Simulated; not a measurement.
# SrAl2: the cost of one run

Program: an electronic-structure code. Level of theory: DFT PBEsol, scalar-relativistic, plane waves, PAW. These are calculated values, not measurements.

2 further runs of the same task are left out: 1 that didn't finish, 1 set aside as unsound or not needed.

## 1. Starting point

It takes space group Fd-3m (No. 227, cubic). The conventional cell has a = 8.257 Å, b = 8.257 Å, c = 8.257 Å, α = 90.00°, β = 90.00°, γ = 90.00°. Sr (site symmetry -43m) has 12 Al at 3.42 Å and 4 Sr at 3.58 Å as nearest neighbours. Al (site symmetry -3m) is surrounded by 6 Al at 2.92 Å.

Structure file:

```xyz
6
Lattice="0.0000 4.1287 4.1287 4.1287 0.0000 4.1287 4.1287 4.1287 0.0000" Properties=species:S:1:pos:R:3 pbc="T T T"
Sr    0.0000    0.0000    0.0000
Sr    2.0644    2.0644    2.0644
Al    5.1609    5.1609    5.1609
Al    5.1609    3.0966    3.0966
Al    3.0966    5.1609    3.0966
Al    3.0966    3.0966    5.1609
```

The structure comes from the Materials Project (structure only).

## 2. A distortion that keeps the symmetry

Against the listed cell: strain xx, yy, zz, yz, xz, xy = -0.8, -0.8, -0.8, +0.0, +0.0, +0.0 %.

File input.yaml:

```yaml
crystal:
  lattice:
    - [0.0, 4.0967904644, 4.0967904644]
    - [4.0967904644, 0.0, 4.0967904644]
    - [4.0967904644, 4.0967904644, 0.0]
  atoms:
    - { symbol: Sr, position: [0.0, 0.0, 0.0] }
    - { symbol: Sr, position: [0.25, 0.25, 0.25] }
    - { symbol: Al, position: [0.625, 0.625, 0.625] }
    - { symbol: Al, position: [0.125, 0.625, 0.625] }
    - { symbol: Al, position: [0.625, 0.125, 0.625] }
    - { symbol: Al, position: [0.625, 0.625, 0.125] }
basis:
  ecutwfc: 420
kpoints:
  mp_grid: { grid: [8, 8, 8] }
hamiltonian:
  xc: pbesol
scf:
  occupations: { method: gaussian, width: 0.1 }
output:
  forces: true
  stress: true
  eigenvalues: true
```

On the command line:

```
$ dft run input.yaml --threads 1 --pin off --max-ram 1331MiB --backend cpu --events-out ev --progress --plain --runs-dir out
```

Q: Estimate wall time and peak memory on 1 thread of an x86-64 CPU, shared host.

About 6 s, with a peak of 0.52 GiB.
